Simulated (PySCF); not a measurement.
# CH6OSn (Sn(OMe)H3): HF/ccECP-cc-pVTZ (core potential)

What is the vertical ionisation energy of CH6OSn (Sn(OMe)H3) at HF/ccECP-cc-pVTZ (core potential)? 

The results are computed with PySCF 2.14.0.

**1. Starting point**

The species is CH6OSn (9 atoms), meant as a singlet with charge 0. As SMILES, `[H][Sn]([H])([H])[O]C`. Geometry: a GFN2-xTB relaxation, a rough one for these elements and not checked as a minimum.

Bond lengths: Sn1–O2 1.962 Å, O2–C3 1.399 Å, C3–H4 1.093 Å, C3–H5 1.090 Å, C3–H6 1.093 Å, Sn1–H7 1.675 Å, Sn1–H8 1.647 Å, Sn1–H9 1.675 Å. Some angles: Sn1–O2–C3 127.1°, O2–Sn1–H7 109.9°, O2–Sn1–H8 97.7°, O2–Sn1–H9 109.7°, O2–C3–H4 112.3°, O2–C3–H5 106.6°, O2–C3–H6 112.1°, H7–Sn1–H8 114.7°, H7–Sn1–H9 109.4°, H8–Sn1–H9 114.7°.

**2. A single-point energy at HF/ccECP-cc-pVTZ (core potential)**

Input file job.py:

```python
from pyscf import gto, scf

mol = gto.Mole()
mol.atom = '''
Sn    -0.368890     0.586220    -1.346660
O     -0.283060     0.457290     0.609050
C      0.341520    -0.542080     1.363310
H     -0.076510    -1.532100     1.165880
H      0.170730    -0.294040     2.410880
H      1.419060    -0.578360     1.184350
H      1.178950     0.645770    -1.983380
H     -1.206480     2.001750    -1.437580
H     -1.175310    -0.744450    -1.965840
'''
mol.basis = 'ccecp-cc-pvtz'
mol.max_memory = 1860
mol.ecp = 'ccecp'
mol.verbose = 3
mol.spin = 0
mol.build()

calc0 = scf.RHF(mol)
calc0.conv_tol = 1e-10
calc0.kernel()
if not calc0.converged:
    calc0 = calc0.newton().run(calc0.mo_coeff, calc0.mo_occ)

e_final = calc0.e_tot
print('E(%s) = %.9f' % ('HF', e_final))
```

Started as:

```sh
OMP_NUM_THREADS=1 python job.py
```

The program printed:

```text
converged SCF energy = -28.0474932506594
E(HF) = -28.047493251
```

Run time: 19 s. Hardware: 1 thread of Arm Neoverse V1, shared host; peak memory 0.92 GiB.

**3. The doublet cation, same level**

Input file run.py:

```python
from pyscf import gto, scf

system = gto.M(
    atom=[
    ('Sn', (-0.368890, 0.586220, -1.346660)),
    ('O', (-0.283060, 0.457290, 0.609050)),
    ('C', (0.341520, -0.542080, 1.363310)),
    ('H', (-0.076510, -1.532100, 1.165880)),
    ('H', (0.170730, -0.294040, 2.410880)),
    ('H', (1.419060, -0.578360, 1.184350)),
    ('H', (1.178950, 0.645770, -1.983380)),
    ('H', (-1.206480, 2.001750, -1.437580)),
    ('H', (-1.175310, -0.744450, -1.965840)),
],
    basis='ccecp-cc-pvtz',
    verbose=4,
    max_memory=1860,
    ecp={'Sn': 'ccecp', 'O': 'ccecp', 'C': 'ccecp', 'H': 'ccecp'},
    charge=1,
    spin=1,
)

myscf = scf.UHF(system)
myscf.conv_tol = 1e-10
myscf.kernel()
if not myscf.converged:
    myscf = myscf.newton().run(myscf.mo_coeff, myscf.mo_occ)

etot = myscf.e_tot
print(f'total energy: {etot:.8f} hartree')
```

Started as:

```sh
OMP_NUM_THREADS=1 python run.py
```

The program printed:

```text
PySCF version 2.14.0

[INPUT] num. atoms = 9
[INPUT] num. electrons = 19
[INPUT] charge = 1
[INPUT] spin (= nelec alpha-beta = 2S) = 1
[INPUT] symmetry False subgroup None
[INPUT] Mole.unit = angstrom
[INPUT] Symbol           X                Y                Z      unit          X                Y                Z       unit  Magmom
[INPUT]  1 Sn    -0.368890000000   0.586220000000  -1.346660000000 AA   -0.697101070091   1.107795248743  -2.544818582907 Bohr   0.0
[INPUT]  2 O     -0.283060000000   0.457290000000   0.609050000000 AA   -0.534905876819   0.864152859502   1.150937696166 Bohr   0.0
[INPUT]  3 C      0.341520000000  -0.542080000000   1.363310000000 AA    0.645379266061  -1.024382737604   2.576282522881 Bohr   0.0
[INPUT]  4 H     -0.076510000000  -1.532100000000   1.165880000000 AA   -0.144582945790  -2.895249395446   2.203193894108 Bohr   0.0
[INPUT]  5 H      0.170730000000  -0.294040000000   2.410880000000 AA    0.322632941247  -0.555655069667   4.555902919191 Bohr   0.0
[INPUT]  6 H      1.419060000000  -0.578360000000   1.184350000000 AA    2.681634754325  -1.092942001403   2.238097135629 Bohr   0.0
[INPUT]  7 H      1.178950000000   0.645770000000  -1.983380000000 AA    2.227892614556   1.220328439460  -3.748045000940 Bohr   0.0
[INPUT]  8 H     -1.206480000000   2.001750000000  -1.437580000000 AA   -2.279916774765   3.782759269848  -2.716632482152 Bohr   0.0
[INPUT]  9 H     -1.175310000000  -0.744450000000  -1.965840000000 AA   -2.221014011463  -1.406806613432  -3.714899204715 Bohr   0.0

nuclear repulsion = 42.0379574159521
number of shells = 63
number of NR pGTOs = 309
number of NR cGTOs = 171
basis = ccecp-cc-pvtz
ecp = {'Sn': 'ccecp', 'O': 'ccecp', 'C': 'ccecp', 'H': 'ccecp'}

******** <class 'pyscf.scf.uhf.UHF'> ********
method = UHF
initial guess = minao
damping factor = 0
level_shift factor = 0
DIIS = <class 'pyscf.scf.diis.CDIIS'>
diis_start_cycle = 1
diis_space = 8
diis_damp = 0
SCF conv_tol = 1e-10
SCF conv_tol_grad = None
SCF max_cycles = 50
direct_scf = True
direct_scf_tol = 1e-13
number electrons alpha = 10  beta = 9
Set gradient conv threshold to 1e-05
init E= -27.329519902508
[... the frontier-level lines of each cycle are left out ...]

cycle= 1 E= -27.5675825737167  delta_E= -0.238  |g|= 0.37  |ddm|= 3.36
cycle= 2 E= -27.6435464769107  delta_E= -0.076  |g|= 0.343  |ddm|= 1.02
cycle= 3 E= -27.693142285641  delta_E= -0.0496  |g|= 0.0945  |ddm|= 0.354
cycle= 4 E= -27.7175590570585  delta_E= -0.0244  |g|= 0.0785  |ddm|= 0.311
cycle= 5 E= -27.7347754073106  delta_E= -0.0172  |g|= 0.031  |ddm|= 0.321
cycle= 6 E= -27.7378189451691  delta_E= -0.00304  |g|= 0.0136  |ddm|= 0.138
cycle= 7 E= -27.7382755197746  delta_E= -0.000457  |g|= 0.00922  |ddm|= 0.057
cycle= 8 E= -27.7384682070998  delta_E= -0.000193  |g|= 0.00323  |ddm|= 0.0509
cycle= 9 E= -27.7385007385741  delta_E= -3.25e-05  |g|= 0.00128  |ddm|= 0.0234
cycle= 10 E= -27.7385054905856  delta_E= -4.75e-06  |g|= 0.000398  |ddm|= 0.00975
cycle= 11 E= -27.7385058578472  delta_E= -3.67e-07  |g|= 0.000141  |ddm|= 0.00229
cycle= 12 E= -27.7385059096477  delta_E= -5.18e-08  |g|= 5.81e-05  |ddm|= 0.000788
cycle= 13 E= -27.7385059203573  delta_E= -1.07e-08  |g|= 4.24e-05  |ddm|= 0.000253
cycle= 14 E= -27.7385059284473  delta_E= -8.09e-09  |g|= 3.73e-05  |ddm|= 0.000191
cycle= 15 E= -27.7385059385164  delta_E= -1.01e-08  |g|= 3.37e-05  |ddm|= 0.000245
cycle= 16 E= -27.7385059581848  delta_E= -1.97e-08  |g|= 2.61e-05  |ddm|= 0.000573
cycle= 17 E= -27.7385059786554  delta_E= -2.05e-08  |g|= 1.3e-05  |ddm|= 0.000984
cycle= 18 E= -27.7385059826788  delta_E= -4.02e-09  |g|= 5.32e-06  |ddm|= 0.000522
cycle= 19 E= -27.7385059829519  delta_E= -2.73e-10  |g|= 2.45e-06  |ddm|= 0.000128
cycle= 20 E= -27.7385059829773  delta_E= -2.54e-11  |g|= 1.15e-06  |ddm|= 3.11e-05
Extra cycle  E= -27.7385059829788  delta_E= -1.55e-12  |g|= 8.26e-07  |ddm|= 2.66e-06
converged SCF energy = -27.7385059829788  <S^2> = 0.76229631  2S+1 = 2.0122587
total energy: -27.73850598 hartree
```

Wall time 37 s (1 thread of Arm Neoverse V1, shared host); peak memory 0.92 GiB.

**4. Summary of results**

At HF/ccECP-cc-pVTZ (core potential):

| quantity | value |
| --- | --- |
| singlet CH6OSn: total energy | -28.04749 Eh |
| singlet CH6OSn: dipole moment | 1.70 D |
| singlet CH6OSn: HOMO energy | -11.29 eV |
| singlet CH6OSn: LUMO energy | 2.53 eV |
| singlet CH6OSn: HOMO–LUMO gap | 13.82 eV |
| doublet cation: total energy | -27.73851 Eh |
| doublet cation: HOMO energy (highest over α and β) | -17.63 eV |
| doublet cation: LUMO energy (lowest over α and β) | -5.79 eV |
| doublet cation: ⟨S²⟩ | 0.762 |
| vertical ionisation energy (to the doublet cation) | 8.408 eV |

What this shows: The vertical ionisation energy comes to 8.41 eV (811 kJ/mol). The negative HOMO energy of the first species, 11.29 eV, lies 2.88 eV above that difference. Mulliken charges (singlet CH6OSn) run from -0.64 on O2 to +0.79 on Sn1; they depend strongly on the basis. Mulliken charges (doublet cation) run from -0.13 on C3 to +0.70 on Sn1.
